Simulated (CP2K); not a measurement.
# CH9AlSi2 (SMILES [AlH2][SiH2]C[SiH3]) at GFN1-xTB

What is the vertical electron affinity of CH9AlSi2 at GFN1-xTB? 

Program for the calculation: CP2K 2026.2.

3 further runs of the same task are left out: 1 that didn't finish, 2 set aside as unsound or not needed.

## Step 1: Starting point

CH9AlSi2 has 13 atoms, charge 0, and is taken as a singlet. As SMILES, `[AlH2][SiH2]C[SiH3]`. Geometry: a rough force-field guess. This is one conformer, not always the lowest.

Bond lengths: Al1–Si2 2.307 Å, Si2–C3 1.844 Å, C3–Si4 1.945 Å, Al1–H5 1.617 Å, Al1–H6 1.626 Å, Si2–H7 1.472 Å, Si2–H8 1.436 Å, C3–H9 1.065 Å, C3–H10 1.124 Å, Si4–H11 1.511 Å, Si4–H12 1.413 Å, Si4–H13 1.517 Å. Some angles: Al1–Si2–C3 109.7°, Si2–C3–Si4 112.0°, Al1–Si2–H7 110.3°, Al1–Si2–H8 109.2°, C3–Si2–H7 109.2°, C3–Si2–H8 107.4°, Si2–Al1–H5 121.6°, Si2–Al1–H6 122.5°, Si2–C3–H9 112.0°, Si2–C3–H10 110.0°.

## Step 2: The energy at GFN1-xTB

Contents of molecule.inp:

```
&GLOBAL
  PROJECT_NAME molecule
  RUN_TYPE ENERGY
  PRINT_LEVEL MEDIUM
&END
&FORCE_EVAL
  METHOD QS
  &DFT
    CHARGE 0
    MULTIPLICITY 1
    &QS
      METHOD XTB
      EPS_DEFAULT 1.0E-10
      &XTB
        GFN_TYPE 1
        CHECK_ATOMIC_CHARGES F
      &END
    &END
    &POISSON
      PERIODIC NONE
      POISSON_SOLVER ANALYTIC
    &END
    &SCF
      SCF_GUESS ATOMIC
      EPS_SCF 1.0E-07
      MAX_SCF 50
      &OT ON
        MINIMIZER DIIS
        PRECONDITIONER FULL_ALL
      &END
      &OUTER_SCF
        EPS_SCF 1.0E-07
        MAX_SCF 10
      &END
    &END
    &PRINT
      &MOMENTS
        PERIODIC F
        REFERENCE COM
        MAX_MOMENT 1
      &END
      &MO_CUBES
        NLUMO 1
        NHOMO -1
        WRITE_CUBE F
      &END
      &HIRSHFELD OFF
      &END
    &END
  &END
  &SUBSYS
    &CELL
      ABC [angstrom] 15.5 14.5 14.2
      PERIODIC NONE
    &END
    &COORD
      Al     5.546150     8.461450     6.547700
      Si     6.186150     6.332750     7.164700
      C      7.943050     6.046850     6.681800
      Si     9.174850     7.101750     7.756300
      H      4.980750     9.523550     7.627800
      H      5.571650     8.968050     5.003200
      H      6.051250     6.160350     8.620000
      H      5.385050     5.375650     6.455100
      H      8.129150     6.323150     5.670000
      H      8.225550     4.976450     6.873900
      H      8.881550     6.753450     9.196800
      H     10.519250     6.833750     7.411800
      H      8.754550     8.541550     7.529400
    &END
  &END
&END
```

Started as:

```sh
OMP_NUM_THREADS=1 cp2k.psmp -i molecule.inp -o molecule.out
```

Log:

```text
CP2K| version string:                                       CP2K version 2026.2
[...]
 GLOBAL| Method name                                                        CP2K
[...]
 GLOBAL| Run type                                                         ENERGY
[...]
                             - Atoms:                                         13
[...]
                             - Spherical basis functions:                     49
[...]
 Number of electrons:                                                         24
[...]
     1 OT DIIS     0.15E+00    0.0     0.03300104       -11.8891967915 -1.19E+01
[...]
    11 OT DIIS     0.15E+00    0.0     0.00000006       -11.9195672337 -3.31E-12
  *** SCF run converged in    11 steps ***
[...]
 TB_DIPOLE| Moment [Debye]          1.64095579      -1.62962955       0.14373648
 TB_DIPOLE| Derivative [a.u.]       0.00000000       0.00000000       0.00000000
[...]
 ENERGY| Total FORCE_EVAL ( QS ) energy [hartree]            -11.919567233685950
[...]
```

Run time: 0.73 s. Hardware: 1 thread of Arm Neoverse N1, shared host; peak memory 0.15 GiB.

## Step 3: The doublet anion, same level

Contents of mol.inp:

```
&GLOBAL
    PROJECT mol
    RUN_TYPE ENERGY
    PRINT_LEVEL MEDIUM
&END

&FORCE_EVAL
    METHOD QUICKSTEP
    &DFT
        CHARGE -1
        MULTIPLICITY 2
        UKS T
        ! Quickstep
        &QS
            METHOD XTB
            EPS_DEFAULT 1.0E-10
            &XTB
                GFN_TYPE 1
                CHECK_ATOMIC_CHARGES F
            &END
        &END
        ! isolated system
        &POISSON
            PERIODIC NONE
            POISSON_SOLVER ANALYTIC
        &END
        ! self-consistent field
        &SCF
            SCF_GUESS ATOMIC
            EPS_SCF 1.0E-07
            MAX_SCF 80
            ADDED_MOS 2
            &DIAGONALIZATION
                ALGORITHM STANDARD
            &END
            &MIXING
                METHOD DIRECT_P_MIXING
                ALPHA 0.4
            &END
        &END
        &PRINT
            &MOMENTS
                PERIODIC F
                REFERENCE COM
                MAX_MOMENT 1
            &END
            &MO ON
                ENERGIES T
                OCCUPATION_NUMBERS T
                NDIGITS 6
                &EACH
                    QS_SCF 0
                &END
                ADD_LAST NUMERIC
            &END
            &HIRSHFELD OFF
            &END
        &END
    &END
    &SUBSYS
        ! vacuum box
        &CELL
            ABC 15.5 14.5 14.2
            PERIODIC NONE
        &END
        &COORD
            Al     5.546150     8.461450     6.547700
            Si     6.186150     6.332750     7.164700
            C      7.943050     6.046850     6.681800
            Si     9.174850     7.101750     7.756300
            H      4.980750     9.523550     7.627800
            H      5.571650     8.968050     5.003200
            H      6.051250     6.160350     8.620000
            H      5.385050     5.375650     6.455100
            H      8.129150     6.323150     5.670000
            H      8.225550     4.976450     6.873900
            H      8.881550     6.753450     9.196800
            H     10.519250     6.833750     7.411800
            H      8.754550     8.541550     7.529400
        &END
    &END
&END
```

Started as:

```sh
OMP_NUM_THREADS=1 cp2k.psmp -i mol.inp > mol.out 2>&1
```

Log:

```text
CP2K| version string:                                       CP2K version 2026.2
[...]
 GLOBAL| Method name                                                        CP2K
[...]
 GLOBAL| Run type                                                         ENERGY
[...]
                             - Atoms:                                         13
[...]
                             - Spherical basis functions:                     49
[...]
 Number of electrons:                                                         13
[...]
     1 P_Mix/Diag. 0.40E+00    0.0     0.23040325       -12.0455416101 -1.20E+01
[...]
    18 DIIS/Diag.  0.52E-07    0.0     0.00000004       -12.0704045466 -8.70E-14
  *** SCF run converged in    18 steps ***
[...]
 TB_DIPOLE| Moment [Debye]          1.39070538      -1.59686066       0.04938092
 TB_DIPOLE| Derivative [a.u.]       0.00000000       0.00000000       0.00000000
[...]
 ENERGY| Total FORCE_EVAL ( QS ) energy [hartree]            -12.070404546641353
[...]
```

Run time: 0.63 s. Hardware: 1 thread of Arm Neoverse N1, shared host; peak memory 0.15 GiB.

## Step 4: Results

At GFN1-xTB:

| quantity | value |
| --- | --- |
| singlet CH9AlSi2: total energy | -11.91957 Eh |
| singlet CH9AlSi2: dipole moment (from atomic charges alone) | 2.32 D |
| singlet CH9AlSi2: HOMO energy | -10.56 eV |
| singlet CH9AlSi2: dispersion energy | -13.12 kJ/mol |
| doublet anion: total energy | -12.07040 Eh |
| doublet anion: HOMO energy (highest over α and β) | -1.81 eV |
| doublet anion: LUMO energy (lowest over α and β) | -1.81 eV |
| doublet anion: dispersion energy | -13.12 kJ/mol |
| vertical electron affinity (to the doublet anion) | 4.104 eV |

What this shows: At fixed nuclei the extra electron is bound by 4.10 eV (95 kcal/mol). A minimal valence basis can't be trusted even for the sign of an electron affinity. No empirical shift is applied, and without it xTB methods put this difference several eV too high. The dipole (singlet CH9AlSi2) comes from point charges on the atoms alone, without atomic dipoles, so it is partial.
